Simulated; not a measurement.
# Eu (sc type): how the settings move a single-point run

Question: which choices in the input matter for Eu (sc type)?

Program: an electronic-structure code. Level of theory: reference: DFT, LDA, all-electron LAPW, scalar-relativistic. These are calculated values, not measurements.

3 further runs of the same task are left out: 3 that didn't finish. Runs told in other sessions of the task aren't counted.

### Step 1. The system as given

Symmetry: Pm-3m, No. 221, cubic system. The conventional cell has a = 2.551 Å, b = 2.551 Å, c = 2.551 Å, α = 90.00°, β = 90.00°, γ = 90.00°. Around Eu (site symmetry m-3m) lie 6 Eu at 2.55 Å.

Structure file:

```
Eu
1.0
     2.55131    0.00000    0.00000
     0.00000    2.55131    0.00000
     0.00000    0.00000    2.55131
Eu
1
Cartesian
  0.0000 0.0000 0.0000
```

### Step 2. The reference run

input.yaml reads:

```yaml
crystal:
  lattice:
    - [2.5513058898, 0.0, 0.0]
    - [0.0, 2.5513058898, 0.0]
    - [0.0, 0.0, 2.5513058898]
  atoms:
    - { symbol: Eu, position: [0.0, 0.0, 0.0], spin: 7.0 }
magnetization:
  spin_polarized: true
kpoints:
  mp_grid: { grid: [11, 11, 11] }
scf:
  occupations: { method: fermi_dirac, width: 0.05 }
hamiltonian:
  xc: lda
  pseudopotentials: { kind: all_electron, lapw: { basis_error: 0.001 } }
output:
  forces: true
  stress: true
  eigenvalues: true
  populations: true
```

Launch:

```sh
$ dft run input.yaml --threads 1 --pin off --max-ram 3072MiB --backend cpu --events-out ev --progress --plain --runs-dir out
```

The main lines of its log:

```text
[...]
Basis set: ecut = 387.92622427117317 eV, 257 PW (Γ), exchange–correlation at level 2
[...]
Magnetic group: BNS 221.92 (UNI 1594), of the structure as read, at distance tolerance 2.6e-5 Å
k-points: 56 of 1331
[...]
SCF iter   1: F=—  HF=-294866.958319 eV  |F-HF|=—  |Δ(HF+E_count)|=         —  Δρ=1.89e-2 (↑1.89e-2 ↓1.45e-2)  dr2=6.79e-3  dr2_m=3.97e-2  M=6.558 μB ∫|m|=6.567 μB  β_m=0.30  ethr=1.93e-5  ⟨swp⟩=3.3  Hψ=20277  notcnv=0
[...]
preconditioner: auto → none  [metal: Δε(μ)=0.009 eV  Ē_g=14.165 eV  σ=0.050 eV  W_gap=0.05  n_scr=6 (ndim 8)  ℏωp=35.3 eV  f_vac=0.000  D(μ)=1.51/eV (n_scr^D=18)  sad-step TF]
SCF iter   2: F=—  HF=-294867.720112 eV  |F-HF|=—  |Δ(HF+E_count)|=   7.62e-1  Δρ=9.21e-3 (↑9.21e-3 ↓6.80e-3)  dr2=2.37e-3  dr2_m=8.74e-3  M=6.655 μB ∫|m|=6.661 μB  β_m=0.40  ethr=1.93e-5  ⟨swp⟩=3.0  Hψ=9437  notcnv=0
[...]
SCF iter  10: F=—  HF=-294868.773024 eV  |F-HF|=—  |Δ(HF+E_count)|=   4.00e-6  Δρ=2.20e-6 (↑1.51e-6 ↓2.20e-6)  dr2=7.44e-10  dr2_m=3.92e-10  M=6.625 μB ∫|m|=6.632 μB  β_m=0.97  ethr=1.85e-10  ⟨swp⟩=3.0  Hψ=8528  notcnv=0
SCF iter  11: F=-294868.773024 eV  HF=-294868.773024 eV  |F-HF|=1.62e-8  |Δ(HF+E_count)|=   3.41e-8  Δρ=2.50e-6 (↑2.50e-6 ↓1.12e-6)  dr2=8.09e-10  dr2_m=3.62e-10  M=6.625 μB ∫|m|=6.632 μB  ethr=6.16e-12 (applied; sched 2.12e-12)  ⟨swp⟩=2.9  Hψ=8442  notcnv=0
[...]
SCF converged after 11 iterations
Magnetization: 6.6249 μB (20.8124 up, 14.1876 down)
[...]
Free energy (F): -294868.773024 eV
[...]
E sigma→0 (E₀):  -294868.768063 eV
[...]
Fermi energy:    29.188478 eV
[...]
  P = ⅓ Tr σ = 51.9047 GPa (519.047 kbar)
[...]
```

Run time: 38 s. Hardware: 1 thread of Intel Xeon Platinum 8259CL at 2.50GHz (Skylake/Cascade Lake), shared host; peak memory 0.44 GiB.

### Step 3. Changing settings: mixing.algorithm msr1, mixing.beta 0.5

Changes to input.yaml since step 2:

```diff
@@ -13,2 +13,3 @@
   occupations: { method: fermi_dirac, width: 0.05 }
+  mixing: { algorithm: msr1, beta: 0.5 }
 hamiltonian:
```

Launch:

```sh
$ dft run input.yaml --threads 1 --pin off --max-ram 3072MiB --backend cpu --events-out ev --progress --plain --runs-dir out
```

Output:

```text
Eu: projections on atomic orbitals take those of the free atom 1s2 2s2 2p6 3s2 3p6 3d10 4s2 4p6 4d10 4f7 5s2 5p6 5d0 6s2, of charge +0.00 (hamiltonian.pseudopotentials.projection_atoms)
LAPW: plane waves up to 10.091 Å⁻¹, error target 1.0e-3 eV per atom; small_component_spin mean_spin; Eu in spheres of 1.276 Å, 35 of its electrons in bands, Dirac shells []
Engine: dft
Pseudopotentials: kind: all_electron
Pseudopotential: Eu, LAPW, valence charge 35, Koelling and Harmon's equation, gaussian nucleus
Functional definition: SPW92
  exchange = slater_x
  correlation = pw_c
Crystal: 1 atoms, lattice volume = 16.607 Å³
Basis set: ecut = 387.92622427117317 eV, 257 PW (Γ), exchange–correlation at level 2
Bands: 26, of which v1, the nominal top of the filled ones, is band 18 counted from 1 (17 counted from 0)
Symmetry: 48 space group operations
Space group: Pm-3m (ITA 221), of the structure as read, at distance tolerance 2.6e-5 Å
Magnetic group: BNS 221.92 (UNI 1594), of the structure as read, at distance tolerance 2.6e-5 Å
k-points: 56 of 1331
Non-local potential: Eu, projectors of the file, none
Initial density: superposition of atomic densities (chi_scale 0.1, normalization cell)
Starting moments: Σ|m| = 7 μB on 1 of 1 site
Initial wavefunctions: plane waves of lowest kinetic energy (no species holds an atomic orbital)
Functional: x = slater, c = lda
iter 1 solved again at ethr=1.93e-5 eV; its pass at ethr=1.00e-1 eV (dr2=6.77e-3 eV) is discarded
SCF iter   1: F=—  HF=-294866.958319 eV  |F-HF|=—  |Δ(HF+E_count)|=         —  Δρ=1.89e-2 (↑1.89e-2 ↓1.45e-2)  dr2=6.79e-3  dr2_m=3.97e-2  M=6.558 μB ∫|m|=6.567 μB  β_m=0.50  ethr=1.93e-5  ⟨swp⟩=3.3  Hψ=20277  notcnv=0
Mixer restart at iter 1: flushing history
preconditioner: auto → none  [metal: Δε(μ)=0.009 eV  Ē_g=14.165 eV  σ=0.050 eV  W_gap=0.05  n_scr=6 (ndim 8)  ℏωp=35.3 eV  f_vac=0.000  D(μ)=1.51/eV (n_scr^D=18)  sad-step TF]
SCF iter   2: F=—  HF=-294867.999077 eV  |F-HF|=—  |Δ(HF+E_count)|=    1.04e0  Δρ=3.52e-3 (↑3.52e-3 ↓2.78e-3)  dr2=7.97e-4  dr2_m=1.24e-3  M=6.696 μB ∫|m|=6.702 μB  β_m=0.50  ethr=1.93e-5  ⟨swp⟩=3.0  Hψ=9614  notcnv=0
SCF iter   3: F=—  HF=-294868.219836 eV  |F-HF|=—  |Δ(HF+E_count)|=         —  Δρ=4.12e-3 (↑4.12e-3 ↓1.95e-3)  dr2=2.50e-3  dr2_m=8.12e-4  M=6.681 μB ∫|m|=6.687 μB  β_m=0.50  ethr=2.28e-6  ⟨swp⟩=3.3  Hψ=9404  notcnv=0
the basis was enlarged: its passes take 512.8 KiB over the memory plan, 2 of 2 planned eigensolver slots
SCF iter   4: F=—  HF=-294868.464974 eV  |F-HF|=—  |Δ(HF+E_count)|=   2.45e-1  Δρ=1.84e-3 (↑1.84e-3 ↓8.49e-4)  dr2=6.58e-4  dr2_m=1.18e-4  M=6.696 μB ∫|m|=6.701 μB  β_m=0.75  ethr=2.28e-6  ⟨swp⟩=3.1  Hψ=9408  notcnv=0
SCF iter   5: F=—  HF=-294868.733746 eV  |F-HF|=—  |Δ(HF+E_count)|=   2.69e-1  Δρ=2.34e-3 (↑2.34e-3 ↓1.16e-3)  dr2=5.87e-4  dr2_m=3.67e-4  M=6.655 μB ∫|m|=6.662 μB  β_m=0.58  ethr=1.88e-6  ⟨swp⟩=3.0  Hψ=9585  notcnv=0
SCF iter   6: F=—  HF=-294868.757663 eV  |F-HF|=—  |Δ(HF+E_count)|=   2.39e-2  Δρ=1.10e-3 (↑8.37e-4 ↓1.10e-3)  dr2=5.37e-4  dr2_m=2.02e-5  M=6.614 μB ∫|m|=6.622 μB  β_m=0.75  ethr=1.68e-6  ⟨swp⟩=3.0  Hψ=9716  notcnv=0
iter 7 solved again at ethr=4.48e-8 eV; its pass at ethr=1.53e-6 eV (dr2=1.57e-5 eV) is discarded
SCF iter   7: F=—  HF=-294868.772323 eV  |F-HF|=—  |Δ(HF+E_count)|=   1.47e-2  Δρ=4.20e-4 (↑4.20e-4 ↓2.27e-4)  dr2=1.57e-5  dr2_m=1.38e-5  M=6.629 μB ∫|m|=6.637 μB  β_m=0.80  ethr=4.48e-8  ⟨swp⟩=2.0  Hψ=14485  notcnv=0
SCF iter   8: F=—  HF=-294868.773002 eV  |F-HF|=—  |Δ(HF+E_count)|=   6.79e-4  Δρ=7.58e-5 (↑7.58e-5 ↓5.12e-5)  dr2=1.36e-7  dr2_m=5.88e-7  M=6.626 μB ∫|m|=6.633 μB  β_m=0.90  ethr=4.48e-8  ⟨swp⟩=3.0  Hψ=8510  notcnv=0
SCF iter   9: F=—  HF=-294868.773025 eV  |F-HF|=—  |Δ(HF+E_count)|=   2.25e-5  Δρ=1.39e-5 (↑1.02e-5 ↓1.39e-5)  dr2=3.25e-9  dr2_m=2.17e-8  M=6.625 μB ∫|m|=6.632 μB  β_m=0.95  ethr=3.88e-10  ⟨swp⟩=3.0  Hψ=8776  notcnv=0
SCF iter  10: F=—  HF=-294868.773024 eV  |F-HF|=—  |Δ(HF+E_count)|=   3.17e-7  Δρ=8.15e-6 (↑8.15e-6 ↓4.03e-6)  dr2=5.09e-9  dr2_m=4.87e-9  M=6.625 μB ∫|m|=6.632 μB  β_m=0.98  ethr=9.29e-12  ⟨swp⟩=3.0  Hψ=8829  notcnv=0
SCF iter  11: F=—  HF=-294868.773024 eV  |F-HF|=—  |Δ(HF+E_count)|=   2.48e-7  Δρ=1.32e-6 (↑1.32e-6 ↓7.38e-7)  dr2=1.19e-10  dr2_m=1.41e-10  M=6.625 μB ∫|m|=6.632 μB  β_m=0.98  ethr=9.29e-12  ⟨swp⟩=3.0  Hψ=8577  notcnv=0
SCF iter  12: F=-294868.773024 eV  HF=-294868.773024 eV  |F-HF|=2.33e-10  |Δ(HF+E_count)|=   4.37e-9  Δρ=8.64e-8 (↑8.64e-8 ↓3.33e-8)  dr2=1.32e-12  dr2_m=3.67e-13  M=6.625 μB ∫|m|=6.632 μB  ethr=5.60e-12 (applied; sched 1.00e-12)  ⟨swp⟩=2.0  Hψ=7975  notcnv=0
SCF 1 converged in 12 iterations: F = -294868.773024 eV  dr2 = 1.32e-12
SCF converged after 12 iterations
Magnetization: 6.6249 μB (20.8124 up, 14.1876 down)
Absolute magnetization: 6.6322 μB (∫|ρ↑−ρ↓|)
Spin contamination: 0.0716 ħ² per cell (⟨S²⟩ above its minimum at these occupations)
Per-site moments (μB) at R_I (Å): [(6.49002426775138, 1.2756529258912885)]
Free energy (F): -294868.773024 eV
Harris-Foulkes:  -294868.773024 eV  (|F-HF|=2.33e-10)
Internal energy: -294868.763102 eV  (E = F + TS)
E sigma→0 (E₀):  -294868.768063 eV
Entropy (-TS):   -0.009923 eV (-9.923 meV/atom)
Fermi energy:    29.188523 eV
--- Per-component energies (eV) ---
  E_band       = -2703.045561
  E_kinetic    = 319598.420325
  E_xc         = -6425.305052
  E_electrostatic = -608041.878375  (all electrons and nuclei)
  E_smearing   = -0.009923  (= −TS)
  E_closure    = 0.000000  (closes the sum)
  E_atoms      = -294860.212509  (free atoms, spherical and without spin; not in F)
  Σ components = -294868.773024   (vs F -294868.773024, Δ=0.00e0)
  Basis errors (estimates in eV, not in F): energy 2.0e-4 per atom: plane waves 1.5e-4 (8.4e-5 summed), levels above the bands 1.3e-128, relativity 8.2e-8, radial functions 4.8e-5, core shells 2.4e-10; eigenvalues (radial functions only) 4.6e-6; not estimated: angular momenta, meshes, grids; target (lapw.basis_error) 1.0e-3; muffin-tin radii Eu 1.276 Å
--- Forces (eV/Å), atoms counted from 1 ---
  atom   1  Eu     0.00000000     0.00000000     0.00000000
  max |Σ_I F_I| component: 6.90e-31 eV/Å
--- Stress (GPa, compression-positive) ---
       51.903749       0.000000       0.000000
        0.000000      51.903749       0.000000
        0.000000       0.000000      51.903749
  P = ⅓ Tr σ = 51.9037 GPa (519.037 kbar)
--- Band table (eV; the first three rows and the last of 112) ---
  k-point 0 ↑: bands = ["-315.3822", "-227.0360", "-227.0360", "-227.0360", "-104.0141", "-104.0141", "-103.9871", "-103.9871", "-103.9871", "-14.0928", "10.8762", "10.8762", "10.8762", "25.8087", "26.4899", "26.4899", "27.8786", "27.8786", "27.8786", "28.3939", "28.3939", "28.3939", "28.5757", "41.9796", "41.9796", "41.9796"]
  k-point 1 ↑: bands = ["-315.3822", "-227.0360", "-227.0360", "-227.0360", "-104.0141", "-104.0137", "-103.9872", "-103.9872", "-103.9871", "-14.0172", "10.1935", "10.9345", "10.9345", "26.0950", "26.5526", "27.0841", "27.8909", "27.9017", "27.9017", "28.4067", "28.4067", "28.5607", "28.6469", "40.8345", "40.8345", "42.0640"]
  k-point 2 ↑: bands = ["-315.3822", "-227.0360", "-227.0360", "-227.0360", "-104.0141", "-104.0127", "-103.9874", "-103.9874", "-103.9871", "-13.8076", "8.6240", "11.0944", "11.0944", "26.4020", "26.7195", "27.9330", "27.9577", "27.9650", "27.9650", "28.4503", "28.4503", "28.5210", "30.2723", "38.6597", "38.6597", "42.2952"]
  k-point 55 ↓: bands = ["-310.2667", "-221.9570", "-221.9570", "-221.9570", "-99.0386", "-99.0386", "-98.9698", "-98.9698", "-98.9698", "-8.1059", "8.8919", "8.8968", "8.8968", "26.7325", "26.9774", "26.9774", "30.4833", "32.5115", "32.5115", "32.5582", "33.0863", "33.1341", "33.1341", "38.5324", "49.0762", "49.0762"]
--- Löwdin populations: 1 site ---
  site symbol       q [e]    m [muB]
     0     Eu     62.9792     6.6203
  spilling = 0.000330 (of n_electrons = 63.000000)
```

It took 43 s on 1 thread of Intel Xeon Platinum 8259CL at 2.50GHz (Skylake/Cascade Lake), shared host; peak memory 0.45 GiB.

With the changed mixing the energy agrees within 0.5 meV/atom. Cost: 12 SCF cycles against 11.

### Step 4. Variant: lower_state_search standard, dr2_threshold 1.0e-08

Changes to input.yaml since step 2:

```diff
@@ -13,2 +13,4 @@
   occupations: { method: fermi_dirac, width: 0.05 }
+  lower_state_search: standard
+  convergence: { dr2_threshold: 1.0e-08 }
 hamiltonian:
```

Launch:

```sh
$ dft run input.yaml --threads 1 --pin off --max-ram 3072MiB --backend cpu --events-out ev --progress --plain --runs-dir out
```

Output:

```text
Eu: projections on atomic orbitals take those of the free atom 1s2 2s2 2p6 3s2 3p6 3d10 4s2 4p6 4d10 4f7 5s2 5p6 5d0 6s2, of charge +0.00 (hamiltonian.pseudopotentials.projection_atoms)
LAPW: plane waves up to 10.091 Å⁻¹, error target 1.0e-3 eV per atom; small_component_spin mean_spin; Eu in spheres of 1.276 Å, 35 of its electrons in bands, Dirac shells []
[... 6 set-up lines as earlier in the session ...]
Crystal: 1 atoms, lattice volume = 16.607 Å³
Basis set: ecut = 387.92622427117317 eV, 257 PW (Γ), exchange–correlation at level 2
Bands: 26, of which v1, the nominal top of the filled ones, is band 18 counted from 1 (17 counted from 0)
[... 2 set-up lines as earlier in the session ...]
Magnetic group: BNS 221.92 (UNI 1594), of the structure as read, at distance tolerance 2.6e-5 Å
k-points: 56 of 1331
[... 2 set-up lines as earlier in the session ...]
Starting moments: Σ|m| = 7 μB on 1 of 1 site
[... 2 set-up lines as earlier in the session ...]
iter 1 solved again at ethr=1.93e-5 eV; its pass at ethr=1.00e-1 eV (dr2=6.77e-3 eV) is discarded
SCF iter   1: F=—  HF=-294866.958319 eV  |F-HF|=—  |Δ(HF+E_count)|=         —  Δρ=1.89e-2 (↑1.89e-2 ↓1.45e-2)  dr2=6.79e-3  dr2_m=3.97e-2  M=6.558 μB ∫|m|=6.567 μB  β_m=0.30  ethr=1.93e-5  ⟨swp⟩=3.3  Hψ=20277  notcnv=0
Mixer restart at iter 1: flushing history
preconditioner: auto → none  [metal: Δε(μ)=0.009 eV  Ē_g=14.165 eV  σ=0.050 eV  W_gap=0.05  n_scr=6 (ndim 8)  ℏωp=35.3 eV  f_vac=0.000  D(μ)=1.51/eV (n_scr^D=18)  sad-step TF]
SCF iter   2: F=—  HF=-294867.720112 eV  |F-HF|=—  |Δ(HF+E_count)|=   7.62e-1  Δρ=9.21e-3 (↑9.21e-3 ↓6.80e-3)  dr2=2.37e-3  dr2_m=8.74e-3  M=6.655 μB ∫|m|=6.661 μB  β_m=0.40  ethr=1.93e-5  ⟨swp⟩=3.0  Hψ=9437  notcnv=0
SCF iter   3: F=—  HF=-294868.232080 eV  |F-HF|=—  |Δ(HF+E_count)|=   5.12e-1  Δρ=3.30e-3 (↑3.30e-3 ↓1.89e-3)  dr2=6.88e-4  dr2_m=8.01e-4  M=6.697 μB ∫|m|=6.702 μB  β_m=0.51  ethr=6.77e-6  ⟨swp⟩=3.0  Hψ=9431  notcnv=0
SCF iter   4: F=—  HF=-294868.560034 eV  |F-HF|=—  |Δ(HF+E_count)|=         —  Δρ=1.85e-3 (↑1.85e-3 ↓7.32e-4)  dr2=6.34e-4  dr2_m=1.33e-4  M=6.691 μB ∫|m|=6.697 μB  β_m=0.76  ethr=1.97e-6  ⟨swp⟩=3.1  Hψ=9453  notcnv=0
the basis was enlarged: its passes take 512.8 KiB over the memory plan, 2 of 2 planned eigensolver slots
SCF iter   5: F=—  HF=-294868.748555 eV  |F-HF|=—  |Δ(HF+E_count)|=   1.89e-1  Δρ=2.28e-3 (↑1.23e-3 ↓2.28e-3)  dr2=6.19e-4  dr2_m=3.81e-4  M=6.614 μB ∫|m|=6.621 μB  β_m=0.67  ethr=1.81e-6  ⟨swp⟩=3.0  Hψ=9882  notcnv=0
SCF iter   6: F=—  HF=-294868.765324 eV  |F-HF|=—  |Δ(HF+E_count)|=   1.68e-2  Δρ=1.33e-3 (↑1.33e-3 ↓8.00e-4)  dr2=1.19e-4  dr2_m=1.50e-4  M=6.641 μB ∫|m|=6.647 μB  β_m=0.84  ethr=1.77e-6  ⟨swp⟩=3.0  Hψ=9458  notcnv=0
SCF iter   7: F=—  HF=-294868.772091 eV  |F-HF|=—  |Δ(HF+E_count)|=   6.77e-3  Δρ=3.39e-4 (↑2.00e-4 ↓3.39e-4)  dr2=2.89e-5  dr2_m=4.79e-6  M=6.622 μB ∫|m|=6.629 μB  β_m=0.77  ethr=3.41e-7  ⟨swp⟩=3.0  Hψ=8885  notcnv=0
iter 8 solved again at ethr=2.33e-9 eV; its pass at ethr=8.24e-8 eV (dr2=8.17e-7 eV) is discarded
SCF iter   8: F=—  HF=-294868.773005 eV  |F-HF|=—  |Δ(HF+E_count)|=   9.14e-4  Δρ=1.44e-4 (↑1.06e-4 ↓1.44e-4)  dr2=8.17e-7  dr2_m=2.27e-6  M=6.624 μB ∫|m|=6.632 μB  β_m=0.88  ethr=2.33e-9  ⟨swp⟩=2.0  Hψ=14092  notcnv=0
SCF iter   9: F=—  HF=-294868.773020 eV  |F-HF|=—  |Δ(HF+E_count)|=   1.51e-5  Δρ=3.87e-5 (↑2.75e-5 ↓3.87e-5)  dr2=6.49e-8  dr2_m=1.56e-7  M=6.625 μB ∫|m|=6.632 μB  β_m=0.94  ethr=2.33e-9  ⟨swp⟩=2.9  Hψ=8476  notcnv=0
SCF iter  10: F=—  HF=-294868.773024 eV  |F-HF|=—  |Δ(HF+E_count)|=   4.00e-6  Δρ=2.20e-6 (↑1.51e-6 ↓2.20e-6)  dr2=7.44e-10  dr2_m=3.92e-10  M=6.625 μB ∫|m|=6.632 μB  β_m=0.97  ethr=1.85e-10  ⟨swp⟩=3.0  Hψ=8528  notcnv=0
SCF iter  11: F=—  HF=-294868.773024 eV  |F-HF|=—  |Δ(HF+E_count)|=   3.03e-8  Δρ=4.97e-7 (↑4.97e-7 ↓2.91e-7)  dr2=2.23e-11  dr2_m=1.82e-11  M=6.625 μB ∫|m|=6.632 μB  β_m=0.99  ethr=6.16e-12 (applied; sched 2.12e-12)  ⟨swp⟩=2.9  Hψ=8442  notcnv=0
SCF iter  12: F=-294868.773024 eV  HF=-294868.773024 eV  |F-HF|=2.91e-10  |Δ(HF+E_count)|=  8.73e-10  Δρ=3.49e-7 (↑3.49e-7 ↓1.45e-7)  dr2=1.93e-11  dr2_m=6.31e-12  M=6.625 μB ∫|m|=6.632 μB  ethr=5.60e-12 (applied; sched 1.00e-12)  ⟨swp⟩=2.0  Hψ=7972  notcnv=0
SCF 1 converged in 12 iterations: F = -294868.773024 eV  dr2 = 1.93e-11
SCF converged after 12 iterations
Magnetization: 6.6249 μB (20.8124 up, 14.1876 down)
Absolute magnetization: 6.6322 μB (∫|ρ↑−ρ↓|)
Spin contamination: 0.0716 ħ² per cell (⟨S²⟩ above its minimum at these occupations)
Per-site moments (μB) at R_I (Å): [(6.490028814876613, 1.2756529258912885)]
Free energy (F): -294868.773024 eV
Harris-Foulkes:  -294868.773024 eV  (|F-HF|=2.91e-10)
Internal energy: -294868.763102 eV  (E = F + TS)
E sigma→0 (E₀):  -294868.768063 eV
Entropy (-TS):   -0.009923 eV (-9.923 meV/atom)
Fermi energy:    29.188515 eV
--- Per-component energies (eV) ---
  E_band       = -2703.046146
  E_kinetic    = 319598.424352
  E_xc         = -6425.305332
  E_electrostatic = -608041.882122  (all electrons and nuclei)
  E_smearing   = -0.009923  (= −TS)
  E_closure    = 0.000000  (closes the sum)
  E_atoms      = -294860.212509  (free atoms, spherical and without spin; not in F)
  Σ components = -294868.773024   (vs F -294868.773024, Δ=0.00e0)
  Basis errors (estimates in eV, not in F): energy 2.0e-4 per atom: plane waves 1.5e-4 (8.4e-5 summed), levels above the bands 1.3e-128, relativity 8.2e-8, radial functions 4.8e-5, core shells 2.4e-10; eigenvalues (radial functions only) 4.6e-6; not estimated: angular momenta, meshes, grids; target (lapw.basis_error) 1.0e-3; muffin-tin radii Eu 1.276 Å
--- Forces (eV/Å), atoms counted from 1 ---
  atom   1  Eu    -0.00000000    -0.00000000     0.00000000
  max |Σ_I F_I| component: 2.89e-30 eV/Å
--- Stress (GPa, compression-positive) ---
       51.903913       0.000000       0.000000
        0.000000      51.903913       0.000000
        0.000000       0.000000      51.903913
  P = ⅓ Tr σ = 51.9039 GPa (519.039 kbar)
--- Band table (eV; the first three rows and the last of 112) ---
  k-point 0 ↑: bands = ["-315.3823", "-227.0360", "-227.0360", "-227.0360", "-104.0142", "-104.0142", "-103.9871", "-103.9871", "-103.9871", "-14.0928", "10.8762", "10.8762", "10.8762", "25.8087", "26.4899", "26.4899", "27.8786", "27.8786", "27.8786", "28.3938", "28.3938", "28.3938", "28.5757", "41.9796", "41.9796", "41.9796"]
  k-point 1 ↑: bands = ["-315.3823", "-227.0360", "-227.0360", "-227.0360", "-104.0142", "-104.0138", "-103.9872", "-103.9872", "-103.9871", "-14.0173", "10.1935", "10.9345", "10.9345", "26.0950", "26.5526", "27.0841", "27.8909", "27.9017", "27.9017", "28.4066", "28.4066", "28.5607", "28.6469", "40.8345", "40.8345", "42.0640"]
  k-point 2 ↑: bands = ["-315.3823", "-227.0361", "-227.0360", "-227.0360", "-104.0141", "-104.0127", "-103.9874", "-103.9874", "-103.9871", "-13.8076", "8.6240", "11.0943", "11.0943", "26.4020", "26.7195", "27.9330", "27.9577", "27.9650", "27.9650", "28.4503", "28.4503", "28.5210", "30.2723", "38.6597", "38.6597", "42.2952"]
  k-point 55 ↓: bands = ["-310.2667", "-221.9571", "-221.9571", "-221.9571", "-99.0386", "-99.0386", "-98.9698", "-98.9698", "-98.9698", "-8.1059", "8.8919", "8.8968", "8.8968", "26.7325", "26.9774", "26.9774", "30.4833", "32.5115", "32.5115", "32.5581", "33.0863", "33.1340", "33.1340", "38.5324", "49.0762", "49.0762"]
--- Löwdin populations: 1 site ---
  site symbol       q [e]    m [muB]
     0     Eu     62.9792     6.6204
  spilling = 0.000330 (of n_electrons = 63.000000)
```

It took 41 s on 1 thread of Intel Xeon Platinum 8259CL at 2.50GHz (Skylake/Cascade Lake), shared host; peak memory 0.43 GiB.

Changing the search for lower states and convergence setting leaves the energy as it was (0.0 meV/atom). Cost: 12 SCF cycles against 11.

### Step 5. Comparison

```tsv
run	ending	energy change	pressure (GPa)	abs. moment (μB)	force (eV/Å)	cycles	time
reference	converged	0	51.9	6.63	0.00	11	38 s
1: mixing.algorithm msr1, mixing.beta 0.5	converged	0.0 meV/atom	51.9	6.63	0.00	12	43 s
2: lower_state_search standard, dr2_threshold 1.0e-08	converged	0.0 meV/atom	51.9	6.63	0.00	12	41 s
```

Residual by cycle in the longest SCF loop of each run; runs are numbered as in the table. The quantity is the density residual dr2, in eV.

```tsv
cycle	reference	run 1	run 2
1	0.00679	0.00679	0.00679
2	0.00237	8.0e-4	0.00237
3	6.9e-4	0.0025	6.9e-4
4	6.3e-4	6.6e-4	6.3e-4
5	6.2e-4	5.9e-4	6.2e-4
6	1.2e-4	5.4e-4	1.2e-4
7	2.9e-5	1.6e-5	2.9e-5
8	8.2e-7	1.4e-7	8.2e-7
9	6.5e-8	3.3e-9	6.5e-8
10	7.4e-10	5.1e-9	7.4e-10
11	8.1e-10	1.2e-10	2.2e-11
12	-	1.3e-12	1.9e-11
```

What this shows: Of the converged runs whose energies compare with the reference's, none moves it noticeably. The structure is not at rest: the sound run finds 52 GPa, so these are no properties of the relaxed crystal. 
